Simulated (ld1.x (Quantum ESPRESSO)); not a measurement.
# A PAW potential for Xe, from input to tests

Task: generate the file, and judge it by its errors in other configurations, its logarithmic derivatives, its ghosts and its cutoff.

Method: ld1.x (Quantum ESPRESSO) 7.5, LDA (PZ), scalar-relativistic.

4 further runs of the same task are left out: 3 that didn't finish, 1 set aside as unsound or not needed.

### 1 The atom and the settings

The settings as typed:

```
element                 : xenon (Xe, Z = 54)
type                    : PAW
frozen core             : [Kr] 4d10
valence charge          : 8
reference configuration : 5s2 5p6
partial waves           : 5s (bound): rcut 1.20, rcutus 1.65 bohr; 5s channel at 2.3 Ry: rcut 1.20, rcutus 1.65 bohr; 5p (bound): rcut 1.70, rcutus 2.20 bohr; 5p channel at 0.25 Ry: rcut 1.70, rcutus 2.20 bohr
local potential         : all-electron potential smoothed inside 2.10 bohr (lloc = -1)
core correction         : a·sin(br)/r model core inside 1.12 bohr
augmentation charge     : PSQ, radius 0.95 bohr
```

The nodes and maxima of the atom's own shells, from an earlier all-electron run, set the scale for the radii.

All-electron outer shells of the reference configuration (LDA (PZ), scalar-relativistic, ld1.x):

```csv
shell,level (eV),outermost node (bohr),outermost maximum (bohr)
4p,-141.02,0.36,0.69
4d,-59.45,0.34,0.75
5s,-19.98,0.85,1.63
5p,-8.39,0.92,1.91
```

### 2 Generation

Xe.in reads:

```
 &input
   title='Xe', zed=54., rel=1, dft='PZ', iswitch=3,
   config='[Kr] 4d10 5s2 5p6',
   nld=2, rlderiv=2.40, eminld=-3.0, emaxld=5.0, deld=0.02
 /
 &inputp
   pseudotype=3, lpaw=.true., tm=.true., lloc=-1, rcloc=2.10,
   nlcc=.true., rcore=1.12,
   which_augfun='PSQ', rmatch_augfun=0.95,
   file_pseudopw='Xe.UPF', file_wfcaegen='ae.wfc', file_wfcncgen='nc.wfc', file_beta='beta', file_chi='chi', file_wfcusgen='us.wfc'
 /
4
5S  1  0   2.00   0.00  1.20  1.65  0.0
5S  1  0   0.00   2.30  1.20  1.65  0.0
5P  2  1   6.00   0.00  1.70  2.20  0.0
5P  2  1   0.00   0.25  1.70  2.20  0.0
 &test
   configts(1)='5s2 5p6'
 /
```

Run with:

```bash
$ ld1.x < Xe.in > Xe.out
```

Output in Xe.out (without the banner and most projector matrices):

```text
     Program LD1 v.7.5
     --------------------------- All-electron run ----------------------------

     Xe
     scalar relativistic calculation

     atomic number is 54.00
     dft =PZ   lsd =0 sic =0 latt =0  beta=0.20 tr2=1.0E-14
     Exchange-correlation= PZ
                           (   1   1   0   0   0   0   0)
     mesh =1249 r(mesh) = 100.58629 a.u. xmin = -7.00 dx = 0.01250
     1 Ry =  13.60569312 eV, c = 137.03599908

     n l     nl                  e(Ry)          e(Ha)          e(eV)
     1 0     1S 1( 2.00)     -2523.6381     -1261.8190    -34335.8455
     2 0     2S 1( 2.00)      -392.8322      -196.4161     -5344.7537
     2 1     2P 1( 6.00)      -352.6763      -176.3381     -4798.4054
     3 0     3S 1( 2.00)       -80.3163       -40.1581     -1092.7587
     3 1     3P 1( 6.00)       -67.3462       -33.6731      -916.2918
     4 0     4S 1( 2.00)       -14.4783        -7.2392      -196.9875
     4 1     4P 1( 6.00)       -10.3650        -5.1825      -141.0224
     3 2     3D 1(10.00)       -48.0587       -24.0294      -653.8720
     4 2     4D 1(10.00)        -4.3695        -2.1847       -59.4494
     5 0     5S 1( 2.00)        -1.4688        -0.7344       -19.9845
     5 1     5P 1( 6.00)        -0.6166        -0.3083        -8.3888

     final scf error:  2.4E-15 reached in  32 iterations

     Etot =  -14882.725015 Ry,   -7441.362507 Ha, -202489.789387 eV

     Ekin =   15647.247394 Ry,    7823.623697 Ha,  212891.646265 eV
     Encl =  -36033.624585 Ry,  -18016.812293 Ha, -490262.438219 eV
     Eh   =    5864.856770 Ry,    2932.428385 Ha,   79795.441428 eV
     Exc  =    -361.204594 Ry,    -180.602297 Ha,   -4914.438861 eV

     normalization and overlap integrals

     s(1S/1S) =  1.000000  <r> =   0.0267  <r2> =    0.0010  r(max) =   0.0172
     s(2S/2S) =  1.000000  <r> =   0.1147  <r2> =    0.0155  r(max) =   0.0976
     s(2P/2P) =  1.000000  <r> =   0.1003  <r2> =    0.0123  r(max) =   0.0780
     s(3S/3S) =  1.000000  <r> =   0.3069  <r2> =    0.1076  r(max) =   0.2790
     s(3P/3P) =  1.000000  <r> =   0.3047  <r2> =    0.1077  r(max) =   0.2721
     s(4S/4S) =  1.000000  <r> =   0.7169  <r2> =    0.5808  r(max) =   0.6610
     s(4P/4P) =  1.000000  <r> =   0.7653  <r2> =    0.6673  r(max) =   0.6949
     s(3D/3D) =  1.000000  <r> =   0.2811  <r2> =    0.0934  r(max) =   0.2256
     s(4D/4D) =  1.000000  <r> =   0.8778  <r2> =    0.9004  r(max) =   0.7490
     s(5S/5S) =  1.000000  <r> =   1.8549  <r2> =    3.9008  r(max) =   1.6258
     s(5P/5P) =  1.000000  <r> =   2.3104  <r2> =    6.1694  r(max) =   1.9127

     ------------------------ End of All-electron run ------------------------

     --------------------- Generating PAW atomic setup --------------------

      Generating local potential from pseudized AE potential:
      Matching radius rcloc =   2.1000

      Local pseudo, rcloc= 2.088 Estimated cut-off energy=     5.79 Ry

      Computing core charge for nlcc:

       r > 1.13 : true rho core
       r < 1.13 : rho core = a sin(br)/r    a=  19.32  b=   2.33

      Integrated core pseudo-charge :  12.65
      Wfc-us  5S rcutus= 1.667  Estimated cut-off energy=    16.22 Ry
      Wfc-us  5S rcutus= 1.667  Estimated cut-off energy=    22.86 Ry
      Wfc-us  5P rcutus= 2.195  Estimated cut-off energy=    16.04 Ry
      Wfc-us  5P rcutus= 2.195  Estimated cut-off energy=    18.07 Ry

     Required augmentation: PSQ   radius:    0.950000

     Q pseudized with Bessel functions
     Expected ecutrho=     246.2305 due to l1=  1   l2=  1

     Estimated PAW energy = -384.772460 Ryd

     The PAW screened D coefficients
     1.72848     1.70374     0.00000     0.00000
     1.70374     1.69791     0.00000     0.00000
     0.00000     0.00000     1.05420     0.83204
     0.00000     0.00000     0.83204     0.66033

     The PAW descreened D coefficients (US)
     1.30496     1.19357     0.00000     0.00000
     1.19357     1.11829     0.00000     0.00000
     0.00000     0.00000     0.46478     0.34243
     0.00000     0.00000     0.34243     0.25352

     ------------------- End of pseudopotential generation -------------------

     [... the all-electron block is printed once more ...]


     Computing logarithmic derivative in   2.41038
     Computing logarithmic derivative in   2.41038
     Computing the partial wave expansion
     R is outside the sphere for l=    0 j= 0.00
     R is outside the sphere for l=    0 j= 0.00
     R is outside the sphere for l=    1 j= 0.00
     R is outside the sphere for l=    1 j= 0.00

     ---------------------- Testing the pseudopotential ----------------------

     Xe
     scalar relativistic calculation

     atomic number is 54.00   valence charge is  8.00
     dft = SLA  PZ   NOGX NOGC   lsd =0 sic =0 latt =0  beta=0.20 tr2=1.0E-14
     mesh =1249 r(mesh) = 100.58629 xmin = -7.00 dx = 0.01250

     n l     nl             e AE (Ry)        e PS (Ry)    De AE-PS (Ry)
     1 0     5S   1( 2.00)       -1.46883       -1.46884        0.00000
     2 1     5P   1( 6.00)       -0.61657       -0.61657        0.00000

     eps = 4.5E-15  iter =  3

     Etot =  -14882.725015 Ry,   -7441.362507 Ha, -202489.789387 eV
     Etotps =  -384.772481 Ry,    -192.386240 Ha,   -5235.096295 eV

     Ekin =      59.929901 Ry,      29.964950 Ha,     815.387841 eV
     Encl =    -109.857992 Ry,     -54.928996 Ha,   -1494.694129 eV
     Ehrt =      26.360200 Ry,      13.180100 Ha,     358.648792 eV
     Ecxc =    -361.204589 Ry,    -180.602295 Ha,   -4914.438799 eV
     (Ecc =     -22.246925 Ry,     -11.123462 Ha,    -302.684833 eV)

     ---------------------- End of pseudopotential test ----------------------
```

It took 1.1 s on 1 thread, shared host. This counts the later configuration tests of the new file too.

Partial waves on a coarse radial grid (AE all-electron, PS pseudo):

```csv
r (bohr),5p AE,5p PS,5s AE,5s PS
0.110,-0.0262,0.0089,-0.1073,0.0512
0.220,0.2339,0.0352,0.2949,0.1045
0.330,0.0567,0.0773,0.0680,0.1617
0.440,-0.2083,0.1329,-0.2893,0.2241
0.550,-0.3477,0.1988,-0.4436,0.2921
0.660,-0.3389,0.2717,-0.3786,0.3653
0.770,-0.2286,0.3477,-0.1821,0.4425
0.880,-0.0689,0.4233,0.0609,0.5214
0.990,0.1025,0.4951,0.2957,0.5993
1.100,0.2633,0.5604,0.4944,0.6726
1.210,0.4022,0.6171,0.6469,0.7379
1.320,0.5151,0.6638,0.7534,0.7915
1.430,0.6019,0.7000,0.8190,0.8305
1.540,0.6647,0.7257,0.8506,0.8523
1.650,0.7066,0.7416,0.8555,0.8555
1.760,0.7307,0.7486,0.8399,0.8399
1.870,0.7404,0.7479,0.8098,0.8098
1.980,0.7384,0.7407,0.7697,0.7697
2.090,0.7274,0.7277,0.7233,0.7233
2.200,0.7095,0.7095,0.6735,0.6735
2.310,0.6865,0.6865,0.6223,0.6223
2.420,0.6598,0.6598,0.5714,0.5714
2.530,0.6306,0.6306,0.5220,0.5220
2.640,0.6000,0.6000,0.4747,0.4747
2.750,0.5687,0.5687,0.4300,0.4300
2.860,0.5371,0.5371,0.3883,0.3883
```

### 3 Testing the new file in other configurations

Xe.test.in reads:

```
 &input
   title='Xe', zed=54., rel=1, dft='PZ', iswitch=2,
   config='[Kr] 4d10 5s2 5p6'
 /
 &test
   file_pseudo='Xe.UPF', nconf=9,
   configts(1)='5s2 5p6',
   configts(2)='5s2 5p5',
   configts(3)='5s2 5p4',
   configts(4)='5s2 5p3',
   configts(5)='5s2 5p2',
   configts(6)='5s2 5p5.5',
   configts(7)='5s1 5p6',
   configts(8)='5s2 5p5', lsdts(8)=1,
   configts(9)='5s2 5p4', lsdts(9)=1
 /
```

Run with:

```bash
$ ld1.x < Xe.test.in > Xe.test.out
```

Xe.test.out, the pseudopotential blocks, cut to the lines that bear on the results:

```text
     ---------------------- Testing the pseudopotential ----------------------

     Xe
     scalar relativistic calculation

     atomic number is 54.00   valence charge is  8.00
     dft =SLA  PZ   NOGX NOGC   lsd =0 sic =0 latt =0  beta=0.20 tr2=1.0E-14
     mesh =1249 r(mesh) = 100.58629 xmin = -7.00 dx = 0.01250

     n l     nl             e AE (Ry)        e PS (Ry)    De AE-PS (Ry)
     1 0     5S   1( 2.00)       -1.46883       -1.46884        0.00000
     2 1     5P   1( 6.00)       -0.61657       -0.61657        0.00000

     eps = 4.5E-15  iter =  3

     Etot =  -14882.725015 Ry,   -7441.362507 Ha, -202489.789387 eV
     Etotps =  -384.772481 Ry,    -192.386240 Ha,   -5235.096295 eV

     Ekin =      59.929901 Ry,      29.964950 Ha,     815.387841 eV
     Encl =    -109.857992 Ry,     -54.928996 Ha,   -1494.694129 eV
     Ehrt =      26.360200 Ry,      13.180100 Ha,     358.648792 eV
     Ecxc =    -361.204589 Ry,    -180.602295 Ha,   -4914.438799 eV
     (Ecc =     -22.246925 Ry,     -11.123462 Ha,    -302.684833 eV)

     ---------------------- End of pseudopotential test ----------------------

     ---------------------- Testing the pseudopotential ----------------------

     Xe
     [...]
     n l     nl             e AE (Ry)        e PS (Ry)    De AE-PS (Ry)
     1 0     5S   1( 2.00)       -2.15600       -2.15711        0.00111
     2 1     5P   1( 5.00)       -1.26295       -1.26354        0.00059

     eps = 7.1E-15  iter = 13

     Etot =  -14881.791546 Ry,   -7440.895773 Ha, -202477.088898 eV
     Etotps =  -383.838507 Ry,    -191.919253 Ha,   -5222.388931 eV
     dEtot_ae =       0.933469 Ry
     dEtot_ps =       0.933974 Ry,   Delta E=      -0.000505 Ry

     [...]
     ---------------------- End of pseudopotential test ----------------------

     ---------------------- Testing the pseudopotential ----------------------

     Xe
     [...]
     n l     nl             e AE (Ry)        e PS (Ry)    De AE-PS (Ry)
     1 0     5S   1( 2.00)       -2.90981       -2.91356        0.00375
     2 1     5P   1( 4.00)       -1.97316       -1.97550        0.00234

     eps = 9.9E-16  iter =  7

     Etot =  -14880.178708 Ry,   -7440.089354 Ha, -202455.145120 eV
     Etotps =  -382.223845 Ry,    -191.111922 Ha,   -5200.420339 eV
     dEtot_ae =       2.546307 Ry
     dEtot_ps =       2.548636 Ry,   Delta E=      -0.002329 Ry

     [...]
     ---------------------- End of pseudopotential test ----------------------
```


Energies count from the reference configuration 5s2 5p6; the error is all-electron less pseudo.

```csv
valence configuration,charge,ΔE all-electron (eV),error AE − PS (meV)
5s2 5p5,+1,12.700,-6.9
5s2 5p4,+2,34.644,-32
```

### 4 Scattering by logarithmic derivatives

Taken from the files of the generation run. The phase is arctan(r·u′/u) with u = r·R, unwrapped, with energies in Ry. A pole is an energy at which the radial function vanishes at the test radius. The pseudo phase is shifted by a multiple of π to meet the all-electron one at the reference energy. Levels narrower than the energy grid can be missing from the poles. The last column is the largest difference on the grid between −1 and +1 Ry.

```tsv
channel	radius (bohr)	reference (Ry)	poles AE	poles PS	window around the reference with phases within 0.05 rad (Ry)	largest difference near zero (rad)
s	2.41	-1.47	-0.40	-0.40	the whole range	0.000
p	2.41	-0.62	1.12	1.11	below 4.3	0.000
```

Phases (rad) along the scan:

```csv
E (Ry),p AE,p PS,s AE,s PS
-3.00,1.256,1.255,1.152,1.152
-2.52,1.200,1.199,0.972,0.972
-2.04,1.104,1.103,0.354,0.354
-1.56,0.903,0.903,-0.955,-0.955
-1.08,0.331,0.330,-1.385,-1.385
-0.60,-0.765,-0.765,-1.533,-1.533
-0.12,-1.256,-1.256,-1.612,-1.612
0.36,-1.438,-1.438,-1.668,-1.668
0.84,-1.533,-1.533,-1.716,-1.716
1.32,-1.595,-1.595,-1.765,-1.765
1.80,-1.643,-1.643,-1.823,-1.823
2.28,-1.686,-1.687,-1.901,-1.901
2.76,-1.731,-1.733,-2.022,-2.022
3.24,-1.782,-1.788,-2.247,-2.248
3.72,-1.850,-1.864,-2.745,-2.751
4.20,-1.952,-1.992,-3.567,-3.581
4.68,-2.135,-2.270,-4.094,-4.106
```

### 5 Cutoff and ghost test in a Bessel basis

This step uses the generator's waves and projectors in a separate script. Basis: spherical Bessel functions vanishing at 20 bohr, q² up to the cutoff; potential fixed at the reference.

All-electron valence levels (Ry): 5s -1.4688, 5p -0.6166. The lowest levels of each channel (Ry) by cutoff; the last column sums, over occupied levels, occupation times the distance from the level at 400 Ry. A positive value at high cutoff is not a bound level.

```csv
cutoff (Ry),s #1,p #1,d #1,f #1,Σ f·Δε (mRy)
8,-1.4305,-0.6080,0.0104,0.1177,130.3
10,-1.4511,-0.6136,-0.0165,0.1177,55.1
15,-1.4671,-0.6166,-0.0524,0.1177,5.3
18,-1.4681,-0.6168,-0.0637,0.1177,2.5
21,-1.4681,-0.6168,-0.0669,0.1177,2.2
25,-1.4684,-0.6168,-0.0684,0.1177,1.7
30,-1.4688,-0.6168,-0.0692,0.1177,0.8
35,-1.4689,-0.6168,-0.0694,0.1177,0.4
40,-1.4689,-0.6168,-0.0695,0.1177,0.4
400,-1.4691,-0.6168,-0.0695,0.1177,0.0
```

The sum stays within 10 mRy from 15 Ry and within 1 mRy from 30 Ry. The sum leaves out empty levels, which can need more. Ghost test: ghost state, bound below the all-electron valence or empty levels of the same l: d at -0.95 eV.

### 6 Results

| quantity | value |
| --- | --- |
| cutoffs for 10 and 1 mRy, occupied levels | 15 Ry and 30 Ry |
| bound ghosts | d at -0.95 eV |
| largest test error (AE − PS) | -32 meV, for 5s2 5p4 (6 tests unsolved) |
| largest phase difference near zero energy, channels read | 0.000 rad |
| lowest eigenvalue of the overlap (Bessel basis) | 0.481 (s) |
| density cutoff estimated by the generator | 246 Ry |

In words: It has a bound ghost (d), a state that the atom doesn't have, and that rules the file out. The worst unpolarised test, 5s2 5p4, is off by 32 meV on 34.6 eV; by total energies transferability rates as fair where solved. The test run broke off, so later configurations gave nothing; the verdict rests on few tests. By its cutoff, 15 Ry for the looser tolerance, it is soft on the atom at that tolerance. Near zero energy the phases of the channels with partial waves agree within 0.001 rad. These are tests on the free atom; a crystal test is still owed.
